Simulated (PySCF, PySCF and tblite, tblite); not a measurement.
# C₇H₁₀F₂O: conformers and averaged spectra, part 3 of 3

PySCF and tblite. Atoms count from 0.

## Step 11: Boltzmann average: properties at PBE0/pcSseg-1

Job settings and geometry (Å):

```
{"job": {"study": "conf", "smiles": "O=C1CCC(C(F)F)CC1", "search": {"seed": 8021, "n_embed": 90, "ff_keep": 18, "window": 3.0, "nmax": 6, "temps": [200, 250, 298.15, 350, 400], "t_ref": 298.15, "order": 0.002}, "level": {"nmr": {"xc": "PBE0", "basis": "pcSseg-1"}}, "kind": "conf"}, "charge": 0, "multiplicity": 1}
O     -2.971962     0.768057     0.866262
C     -1.978557     0.469903     0.257144
C     -1.023395     1.489396    -0.320818
C      0.419511     1.190010     0.083974
C      0.804038    -0.237874    -0.307504
C      2.253963    -0.525998     0.074404
F      3.100977     0.298696    -0.590171
F      2.473018    -0.307134     1.393070
C     -0.131994    -1.233844     0.375848
C     -1.583491    -0.965018    -0.022236
H     -1.314958     2.485532     0.013701
H     -1.114221     1.452373    -1.409769
H      0.526227     1.304994     1.164697
H      1.091907     1.901736    -0.398610
H      0.739266    -0.351347    -1.395497
H      2.561320    -1.561389    -0.143440
H      0.136480    -2.256933     0.102560
H     -0.028200    -1.136509     1.458571
H     -1.707458    -1.140763    -1.094133
H     -2.257617    -1.633212     0.515002
```

Output:

```text
conformer  sym    E(xTB)   E(DFT)   G(298.15 K)  weight  dipole/D
    1     C1      0.304    0.000    0.000   0.5852    2.978
    2     Cs      0.000    0.045    0.402   0.2968    0.858
    3     Cs      1.067    1.226    1.811   0.0276    0.956
    4     C1      1.991    3.200    3.013   0.0036    0.855
    5     C1      1.500    0.737    1.207   0.0763    3.158
    6     C1      1.954    2.358    2.380   0.0105    3.115

mean shielding (ppm) by class
class atoms           200 K      250 K   298.15 K      350 K      400 K
  0 O  0           -349.711   -349.561    -349.42   -349.278   -349.153
  1 C  1            -25.317    -25.349    -25.386     -25.43    -25.474
  2 C  2,9          143.613    143.685    143.767    143.861    143.955
  3 C  3,8           157.12    157.161    157.224    157.316    157.421
  4 C  4            141.517    141.696    141.877    142.069    142.247
  5 C  5             62.235     62.203     62.178     62.158     62.143
  6 F  6,7          317.157    316.992    316.858    316.741    316.653
  7 H  10,19         29.285     29.276     29.269     29.262     29.258
  8 H  11,18         29.457     29.459     29.461     29.462     29.464
  9 H  12,17         30.081     30.056     30.032     30.009     29.989
 10 H  13,16         29.538     29.549      29.56     29.571     29.581
 11 H  14            29.837     29.834      29.83     29.825      29.82
 12 H  15            25.642      25.63     25.619     25.609     25.601
```

Run time: 4 min. Hardware: 1 thread of Arm Neoverse V2, shared host. This counts the runs that the step sums up.

The search (ETKDG and KDG, MMFF94s, GFN2-xTB) embedded 90 structures, kept 7 distinct ones after the force field and 7 after xTB; 6 were carried on (window 3.0 kcal/mol at the search's own energies). Energies: PBE0/pcSseg-1 with D3(BJ).

Conformer by conformer (298 K):

```csv
no.,group,mirror pair,ΔE xTB,ΔE DFT,ΔG,weight (%),μ (D),C3–C4–C5–F6 (°),"A, B, C (GHz)"
1,C1,yes,0.30,0.00,0.00,58.5,2.98,-62,"2.90, 0.75, 0.69"
2,Cs,no,0.00,0.04,0.40,29.7,0.86,-178,"3.02, 0.74, 0.63"
3,Cs,no,1.07,1.23,1.81,2.8,0.96,-176,"2.57, 0.86, 0.74"
4,C1,yes,1.99,3.20,3.01,0.4,0.85,179,"3.00, 0.75, 0.65"
5,C1,yes,1.50,0.74,1.21,7.6,3.16,-62,"2.54, 0.89, 0.86"
6,C1,yes,1.95,2.36,2.38,1.1,3.12,-63,"2.88, 0.79, 0.74"
```

Energies in kcal/mol. ΔG holds xTB vibrations and rotation, symmetry numbers and mirror pairs.

Weights (%) by temperature:

```csv
no.,200 K,250 K,298 K,350 K,400 K
1,63.1,60.8,58.5,56.2,54.0
2,31.8,30.7,29.7,28.6,27.5
5,3.9,5.9,7.6,9.2,10.3
3,1.1,1.9,2.8,3.6,4.3
6,0.2,0.5,1.1,1.8,2.6
4,0.0,0.1,0.4,0.7,1.2
```

Other ways of weighting, at the same temperature:

```csv
scheme,1,2,5,3,6,4,mean μ (D)
DFT free energy,59,30,8,3,1,0,2.30
"DFT energy, symmetry counted",54,25,16,3,1,0,2.40
DFT energy alone,42,39,12,5,1,0,2.06
"xTB energy, symmetry counted",45,38,6,6,3,3,2.02
xTB free energy,45,41,3,5,3,4,1.94
lowest conformer only,100,0,0,0,0,0,2.98
equal weights,17,17,17,17,17,17,1.99
conformers found from three starts alone,0,97,0,0,3,0,0.94
```

Shifts against references run at the same level (17O H2O 336.1, 19F CFCl3 170.9, 1H TMS 31.72, 13C TMS 186.9 ppm of shielding), by class of atoms, at 298 K:

```csv
atoms,environment,no. 1,no. 2,no. 5,average
C1,ketone carbonyl carbon,212.1,212.4,213.2,212.3
C5,sp3 CH bonded to 2 F,123.8,126.3,127.2,124.7
C4,sp3 CH in a ring,45.6,45.9,40.4,45.0
"C2, C9",sp3 CH2 α to a carbonyl,43.4,43.4,42.0,43.2
"C3, C8",sp3 CH2 in a ring,29.0,31.4,29.6,29.7
H15,hydrogen on an sp3 CH bonded to 2 F,6.20,5.76,6.41,6.10
"H10, H19",hydrogen on an sp3 CH2 α to a carbonyl,2.42,2.40,2.86,2.45
"H11, H18",hydrogen on an sp3 CH2 α to a carbonyl,2.23,2.32,2.18,2.26
"H13, H16",hydrogen on an sp3 CH2 in a ring,2.13,2.32,1.89,2.16
H14,hydrogen on an sp3 CH in a ring,1.83,1.97,1.89,1.89
"H12, H17",hydrogen on an sp3 CH2 in a ring,1.74,1.30,2.40,1.68
O0,ketone oxygen,686.0,686.1,680.0,685.5
"F6, F7",fluorine of a CF2 group,-148.8,-142.1,-137.4,-145.9
```

Effective distances for nuclear Overhauser effects, ⟨r⁻⁶⟩^(−1/6) over all pairs of two classes (Å): H10···H11 1.98; H12···H13 1.98; H13···H14 2.48; H11···H14 2.63; H14···H15 2.63; H10···H12 2.75; H11···H13 2.75; H10···H13 2.84.

## Step 12: Shieldings, conformer 1: PBE0/pcSseg-1

Job settings and geometry (Å):

```
{"job": {"xc": "PBE0", "basis": "pcSseg-1", "kind": "nmr", "pop": false}, "charge": 0, "multiplicity": 1}
O     -3.011000     0.768700     0.770100
C     -1.959800     0.467000     0.229400
C     -1.003800     1.501300    -0.314900
C      0.427000     1.198700     0.056400
C      0.820200    -0.249100    -0.303100
C      2.263900    -0.536400     0.075500
F      3.094300     0.336100    -0.561000
F      2.450300    -0.339900     1.412500
C     -0.127100    -1.244900     0.368400
C     -1.589100    -0.983000    -0.006400
H     -1.298400     2.486500     0.070500
H     -1.135900     1.519800    -1.405200
H      0.546500     1.338000     1.156000
H      1.098800     1.905500    -0.433700
H      0.733800    -0.343200    -1.398100
H      2.571200    -1.554000    -0.162800
H      0.135700    -2.264400     0.090800
H     -0.026400    -1.175400     1.457500
H     -1.757400    -1.194800    -1.064900
H     -2.238000    -1.625900     0.586000
```

Output:

```text
coarse grid: 17064 points
cycle   1  E = -546.7619853321  dE =  1.462e+00  |g| = 1.010e+00  |ddm| = 3.955e+00
cycle   2  E = -546.3219410854  dE =  4.400e-01  |g| = 1.850e+00  |ddm| = 2.653e+00
cycle   3  E = -546.9400292950  dE = -6.181e-01  |g| = 2.712e-01  |ddm| = 2.081e+00
cycle   4  E = -546.9539842240  dE = -1.395e-02  |g| = 8.755e-02  |ddm| = 2.483e-01
cycle   5  E = -546.9552799937  dE = -1.296e-03  |g| = 1.894e-02  |ddm| = 7.034e-02
cycle   6  E = -546.9553440335  dE = -6.404e-05  |g| = 6.835e-03  |ddm| = 1.813e-02
cycle   7  E = -546.9553526800  dE = -8.647e-06  |g| = 1.364e-03  |ddm| = 6.004e-03
final grid: 166592 points
cycle   8  E = -547.0409391351  dE = -4.461e-05  |g| = 1.479e-02  |ddm| = 3.274e-02
cycle   9  E = -547.0408247596  dE =  1.144e-04  |g| = 2.868e-02  |ddm| = 3.310e-02
cycle  10  E = -547.0409818372  dE = -1.571e-04  |g| = 2.831e-03  |ddm| = 2.305e-02
cycle  11  E = -547.0409834195  dE = -1.582e-06  |g| = 4.268e-04  |ddm| = 2.213e-03
cycle  12  E = -547.0409834453  dE = -2.579e-08  |g| = 1.623e-04  |ddm| = 4.741e-04
cycle  13  E = -547.0409834493  dE = -3.973e-09  |g| = 3.831e-05  |ddm| = 1.266e-04
cycle  14  E = -547.0409834496  dE = -2.728e-10  |g| = 9.895e-06  |ddm| = 3.746e-05
converged SCF energy = -547.0409834496

GIAO shielding tensors (ppm)
atom      isotropic    diamagn.    paramagn.     s11        s22        s33       span
  0 O     -381.961     394.509    -776.470   -999.930   -450.439    304.486   1304.416
  1 C      -31.296     246.790    -278.086   -118.751    -79.331    104.193    222.945
  2 C      143.646     249.636    -105.990    131.717    133.641    165.580     33.863
  3 C      159.993     247.819     -87.825    149.174    157.950    172.855     23.680
  4 C      142.002     249.725    -107.722    128.980    138.718    158.309     29.329
  5 C       62.637     239.892    -177.256     43.023     67.403     77.483     34.460
  6 F      310.816     472.280    -161.464    198.606    333.273    400.570    201.964
  7 F      326.079     474.365    -148.286    220.456    346.806    410.976    190.520
  8 C      157.231     248.446     -91.215    144.458    154.117    173.118     28.660
  9 C      143.667     250.405    -106.738    132.145    133.856    165.000     32.855
 10 H       28.871      29.316      -0.444     24.617     27.483     34.514      9.897
 11 H       29.339      29.685      -0.346     26.622     27.190     34.203      7.581
 12 H       29.357      30.784      -1.427     24.314     29.771     33.986      9.672
 13 H       29.309      30.628      -1.319     23.308     29.404     35.215     11.907
 14 H       29.729      32.644      -2.915     26.984     28.281     33.921      6.938
 15 H       25.657      28.134      -2.477     23.317     24.525     29.131      5.814
 16 H       29.931      31.200      -1.269     24.795     28.725     36.272     11.477
 17 H       29.941      31.405      -1.465     25.203     30.095     34.524      9.321
 18 H       29.475      30.034      -0.559     26.738     27.443     34.242      7.504
 19 H       29.196      29.798      -0.602     24.992     27.747     34.848      9.856
```

It took 39 s on 1 thread of Arm Neoverse V2, shared host; peak memory 0.99 GiB.

This run: HOMO -7.18 eV, LUMO -0.72 eV; dipole 3.05 D.

The input is unsound on purpose (geometries not relaxed beyond the force field), so these values are not to be used.

## Step 13: Shieldings, conformer 2: PBE0/pcSseg-1

Job settings and geometry (Å):

```
{"job": {"xc": "PBE0", "basis": "pcSseg-1", "kind": "nmr", "pop": false}, "charge": 0, "multiplicity": 1}
O      3.173000    -0.106500    -0.477500
C      2.016400    -0.059000    -0.035900
C      1.351500     1.241800     0.308300
C     -0.081600     1.268700    -0.248100
C     -0.881100     0.027700     0.219300
C     -2.303300     0.067700    -0.350700
F     -2.999800    -0.989200     0.119600
F     -2.926300     1.184400     0.106500
C     -0.154600    -1.261600    -0.214000
C      1.257800    -1.322100     0.334300
H      1.914300     2.067000    -0.133200
H      1.342900     1.363000     1.395300
H     -0.052700     1.294900    -1.326400
H     -0.577300     2.177900     0.088800
H     -0.953000     0.050900     1.309700
H     -2.334000     0.059900    -1.429200
H     -0.715300    -2.132800     0.136600
H     -0.130400    -1.319500    -1.311200
H      1.258900    -1.417400     1.426600
H      1.789400    -2.185200    -0.084000
```

Output:

```text
coarse grid: 17064 points
cycle   1  E = -546.7581930688  dE =  1.438e+00  |g| = 1.012e+00  |ddm| = 3.941e+00
cycle   2  E = -546.2796430267  dE =  4.786e-01  |g| = 1.895e+00  |ddm| = 2.671e+00
cycle   3  E = -546.9353514763  dE = -6.557e-01  |g| = 2.927e-01  |ddm| = 2.120e+00
cycle   4  E = -546.9517225766  dE = -1.637e-02  |g| = 8.808e-02  |ddm| = 2.608e-01
cycle   5  E = -546.9530207383  dE = -1.298e-03  |g| = 1.926e-02  |ddm| = 7.113e-02
cycle   6  E = -546.9530880982  dE = -6.736e-05  |g| = 7.137e-03  |ddm| = 1.881e-02
cycle   7  E = -546.9530975895  dE = -9.491e-06  |g| = 1.544e-03  |ddm| = 6.318e-03
final grid: 166592 points
cycle   8  E = -547.0377700662  dE = -4.230e-05  |g| = 1.617e-02  |ddm| = 3.669e-02
cycle   9  E = -547.0376189262  dE =  1.511e-04  |g| = 3.244e-02  |ddm| = 3.661e-02
cycle  10  E = -547.0378210436  dE = -2.021e-04  |g| = 3.132e-03  |ddm| = 2.580e-02
cycle  11  E = -547.0378230035  dE = -1.960e-06  |g| = 4.283e-04  |ddm| = 2.350e-03
cycle  12  E = -547.0378230293  dE = -2.585e-08  |g| = 1.740e-04  |ddm| = 4.972e-04
cycle  13  E = -547.0378230339  dE = -4.587e-09  |g| = 3.724e-05  |ddm| = 1.360e-04
cycle  14  E = -547.0378230342  dE = -2.610e-10  |g| = 1.097e-05  |ddm| = 3.818e-05
converged SCF energy = -547.0378230342

GIAO shielding tensors (ppm)
atom      isotropic    diamagn.    paramagn.     s11        s22        s33       span
  0 O     -413.761     394.659    -808.420  -1057.339   -482.285    298.341   1355.680
  1 C      -38.777     246.364    -285.140   -128.694    -92.003    104.367    233.061
  2 C      144.259     250.106    -105.847    132.670    134.911    165.197     32.527
  3 C      156.516     248.816     -92.300    143.176    154.163    172.208     29.032
  4 C      139.822     250.147    -110.325    129.065    134.359    156.043     26.979
  5 C       62.215     242.914    -180.699     41.828     72.091     72.727     30.900
  6 F      315.684     471.341    -155.657    223.201    337.001    386.850    163.649
  7 F      313.528     471.602    -158.075    218.238    340.233    382.112    163.874
  8 C      156.509     248.411     -91.902    144.390    153.668    171.470     27.080
  9 C      142.524     249.855    -107.330    130.551    132.251    164.771     34.220
 10 H       29.031      29.524      -0.493     24.846     27.518     34.728      9.882
 11 H       29.256      29.887      -0.631     26.390     27.298     34.080      7.690
 12 H       30.718      32.250      -1.532     26.495     30.021     35.638      9.143
 13 H       29.496      30.988      -1.492     23.745     29.566     35.178     11.433
 14 H       29.720      32.776      -3.055     27.937     28.393     32.831      4.894
 15 H       26.343      29.299      -2.956     24.893     25.494     28.642      3.749
 16 H       29.358      30.717      -1.359     23.575     29.435     35.063     11.488
 17 H       30.254      31.596      -1.342     25.995     29.526     35.241      9.246
 18 H       29.209      29.804      -0.595     26.356     27.292     33.980      7.624
 19 H       28.906      29.474      -0.568     24.879     27.363     34.475      9.596
```

Wall time 39 s (1 thread of Arm Neoverse V2, shared host); peak memory 0.99 GiB.

In short: HOMO -7.22 eV, LUMO -0.90 eV; dipole 1.12 D.

The input is unsound on purpose (geometries not relaxed beyond the force field), so these values are not to be used.

## Step 14: Shieldings, conformer 3: PBE0/pcSseg-1

Job settings and geometry (Å):

```
{"job": {"xc": "PBE0", "basis": "pcSseg-1", "kind": "nmr", "pop": false}, "charge": 0, "multiplicity": 1}
O     -2.794800     1.303600    -0.081000
C     -1.682500     0.820500    -0.147400
C     -1.439900    -0.586200    -0.662900
C     -0.461100    -1.331800     0.204200
C      0.841400    -0.566800     0.475000
C      1.716300    -0.484800    -0.782400
F      2.891100     0.132800    -0.473600
F      2.046600    -1.732400    -1.185600
C      0.529000     0.819200     1.047700
C     -0.447000     1.626000     0.190400
H     -1.090300    -0.506400    -1.698200
H     -2.409600    -1.118500    -0.683700
H     -0.247500    -2.314200    -0.225600
H     -0.932700    -1.542100     1.178700
H      1.411600    -1.108900     1.226300
H      1.256200     0.049400    -1.602100
H      0.079100     0.690700     2.044200
H      1.445800     1.389100     1.195300
H     -0.744800     2.536700     0.727900
H      0.027900     1.934800    -0.750100
```

Output:

```text
coarse grid: 17064 points
cycle   1  E = -546.7603026996  dE =  1.485e+00  |g| = 1.009e+00  |ddm| = 3.933e+00
cycle   2  E = -546.3207452418  dE =  4.396e-01  |g| = 1.852e+00  |ddm| = 2.627e+00
cycle   3  E = -546.9368022003  dE = -6.161e-01  |g| = 2.711e-01  |ddm| = 2.063e+00
cycle   4  E = -546.9509877540  dE = -1.419e-02  |g| = 8.285e-02  |ddm| = 2.444e-01
cycle   5  E = -546.9521377699  dE = -1.150e-03  |g| = 1.877e-02  |ddm| = 6.711e-02
cycle   6  E = -546.9522003643  dE = -6.259e-05  |g| = 6.672e-03  |ddm| = 1.793e-02
cycle   7  E = -546.9522085763  dE = -8.212e-06  |g| = 1.305e-03  |ddm| = 5.959e-03
final grid: 166592 points
cycle   8  E = -547.0378634102  dE = -4.677e-05  |g| = 1.515e-02  |ddm| = 3.653e-02
cycle   9  E = -547.0377427231  dE =  1.207e-04  |g| = 2.942e-02  |ddm| = 3.365e-02
cycle  10  E = -547.0379084117  dE = -1.657e-04  |g| = 2.770e-03  |ddm| = 2.350e-02
cycle  11  E = -547.0379099347  dE = -1.523e-06  |g| = 4.465e-04  |ddm| = 2.203e-03
cycle  12  E = -547.0379099653  dE = -3.053e-08  |g| = 1.601e-04  |ddm| = 5.055e-04
cycle  13  E = -547.0379099690  dE = -3.712e-09  |g| = 4.191e-05  |ddm| = 1.263e-04
cycle  14  E = -547.0379099693  dE = -3.251e-10  |g| = 8.975e-06  |ddm| = 3.962e-05
converged SCF energy = -547.0379099693

GIAO shielding tensors (ppm)
atom      isotropic    diamagn.    paramagn.     s11        s22        s33       span
  0 O     -374.017     394.713    -768.730   -980.427   -445.283    303.659   1284.086
  1 C      -29.098     247.237    -276.335   -115.748    -76.678    105.130    220.878
  2 C      145.442     250.446    -105.004    130.498    132.429    173.398     42.900
  3 C      158.381     247.068     -88.686    146.802    153.625    174.716     27.914
  4 C      145.969     249.932    -103.964    136.079    137.220    164.607     28.528
  5 C       65.847     244.829    -178.981     39.330     67.852     90.359     51.029
  6 F      319.678     471.691    -152.013    216.264    347.047    395.724    179.460
  7 F      321.689     471.380    -149.691    222.515    341.608    400.945    178.430
  8 C      157.356     247.343     -89.987    145.401    153.060    173.606     28.205
  9 C      145.547     250.916    -105.369    131.154    132.307    173.181     42.027
 10 H       29.262      30.065      -0.803     25.904     28.424     33.458      7.554
 11 H       28.909      29.157      -0.247     24.688     27.443     34.596      9.908
 12 H       29.283      30.154      -0.870     24.325     28.435     35.090     10.764
 13 H       29.671      30.644      -0.973     24.983     28.205     35.826     10.843
 14 H       29.791      31.440      -1.649     27.249     27.600     34.523      7.274
 15 H       25.489      29.962      -4.473     24.189     25.342     26.936      2.747
 16 H       29.696      30.756      -1.060     25.038     28.267     35.783     10.745
 17 H       29.340      30.357      -1.017     24.427     28.538     35.053     10.626
 18 H       29.097      29.523      -0.426     24.871     27.658     34.761      9.891
 19 H       29.213      30.167      -0.954     25.865     28.375     33.400      7.535
```

It took 38 s on 1 thread of Arm Neoverse V2, shared host; peak memory 0.99 GiB.

Key values: HOMO -7.24 eV, LUMO -0.74 eV; dipole 1.02 D.

The input is unsound on purpose (geometries not relaxed beyond the force field), so these values are not to be used.

## Step 15: The ensemble: properties at PBE0/pcSseg-1 (faulty)

Job settings and geometry (Å):

```
{"job": {"study": "conf", "smiles": "O=C1CCC(C(F)F)CC1", "search": {"seed": 8021, "n_embed": 90, "ff_keep": 18, "window": 3.0, "nmax": 6, "temps": [200, 250, 298.15, 350, 400], "t_ref": 298.15, "order": 0.002}, "level": {"nmr": {"xc": "PBE0", "basis": "pcSseg-1"}, "alter": {"geometry": "force_field"}, "change": "geometries not relaxed beyond the force field", "top": 3}, "kind": "conf"}, "charge": 0, "multiplicity": 1}
O     -3.011000     0.768700     0.770100
C     -1.959800     0.467000     0.229400
C     -1.003800     1.501300    -0.314900
C      0.427000     1.198700     0.056400
C      0.820200    -0.249100    -0.303100
C      2.263900    -0.536400     0.075500
F      3.094300     0.336100    -0.561000
F      2.450300    -0.339900     1.412500
C     -0.127100    -1.244900     0.368400
C     -1.589100    -0.983000    -0.006400
H     -1.298400     2.486500     0.070500
H     -1.135900     1.519800    -1.405200
H      0.546500     1.338000     1.156000
H      1.098800     1.905500    -0.433700
H      0.733800    -0.343200    -1.398100
H      2.571200    -1.554000    -0.162800
H      0.135700    -2.264400     0.090800
H     -0.026400    -1.175400     1.457500
H     -1.757400    -1.194800    -1.064900
H     -2.238000    -1.625900     0.586000
```

Output:

```text
conformer  sym    E(xTB)   E(DFT)   G(298.15 K)  weight  dipole/D
    1     C1      0.304    0.000    0.000   0.9591    3.054
    2     Cs      0.000    2.021    2.378   0.0173    1.122
    3     Cs      1.067    1.611    2.196   0.0236    1.019

mean shielding (ppm) by class
class atoms           200 K      250 K   298.15 K      350 K      400 K
  0 O  0           -382.022   -382.143   -382.325   -382.571   -382.838
  1 C  1            -31.309    -31.335    -31.374    -31.429    -31.488
  2 C  2,9          143.667     143.68    143.695    143.713    143.729
  3 C  3,8            158.6    158.582    158.558    158.528    158.497
  4 C  4             142.02    142.038    142.058    142.079    142.097
  5 C  5             62.655     62.678     62.705     62.736     62.765
  6 F  6,7          318.449    318.444    318.434    318.418      318.4
  7 H  10,19         29.035     29.036     29.037     29.039      29.04
  8 H  11,18         29.403     29.399     29.394     29.388     29.382
  9 H  12,17          29.65     29.652     29.655      29.66     29.666
 10 H  13,16         29.619     29.619     29.618     29.617     29.615
 11 H  14            29.729      29.73      29.73     29.731     29.731
 12 H  15            25.659     25.661     25.665     25.671     25.676
```

It took 1.9 min on 1 thread of Arm Neoverse V2, shared host. This counts the runs that the step sums up.

The input of this level is altered on purpose: geometries not relaxed beyond the force field. Its averages are a test of that setting.

Against the first level, at 298 K (shieldings, ppm; largest changes first):

```csv
atoms,PBE0/pcSseg-1,PBE0/pcSseg-1 (faulty),change
O0,-349.4,-382.3,-32.9
C1,-25.4,-31.4,-6.0
"F6, F7",316.9,318.4,+1.6
"C3, C8",157.2,158.6,+1.3
C5,62.2,62.7,+0.5
"H12, H17",30.03,29.66,-0.38
"H10, H19",29.27,29.04,-0.23
C4,141.9,142.1,+0.2
H14,29.83,29.73,-0.10
"C2, C9",143.8,143.7,-0.1
```

Weights: from PBE0/pcSseg-1 energies 1: 59 %, 2: 30 %, 3: 3 %, 4: 0 %, 5: 8 %, 6: 1 %; from PBE0/pcSseg-1 energies 1: 96 %, 2: 2 %, 3: 2 % (with a dispersion term where the level has one and the same thermal terms, so they don't follow from the SCF energies alone). Times: 4 min and 1.9 min.

## Step 16: Results

What follows sums up all 3 parts.

```
                           quantity                                                value
                         conformers  6; the first in weight is no. 1 (C1), 59 % at 298 K
            root-mean-square dipole                                               2.51 D
averaged 13C shifts (PBE0/pcSseg-1)                   212.3, 124.7, 45.0, 43.2, 29.7 ppm
 averaged 1H shifts (PBE0/pcSseg-1)               6.10, 2.45, 2.26, 2.16, 1.89, 1.68 ppm
averaged 19F shifts (PBE0/pcSseg-1)                                           -145.9 ppm
```

Conformer 1 leads with 59 % at 298 K, and its share goes from 63 % at 200 K to 54 % at 400 K. Among conformers over 5 %, H12, H17 differ by 1.10 ppm, while the average moves by 0.09 ppm from 200 to 400 K. The level with a deliberate fault (geometries not relaxed beyond the force field) differs from the sound values by up to 32.9 ppm.
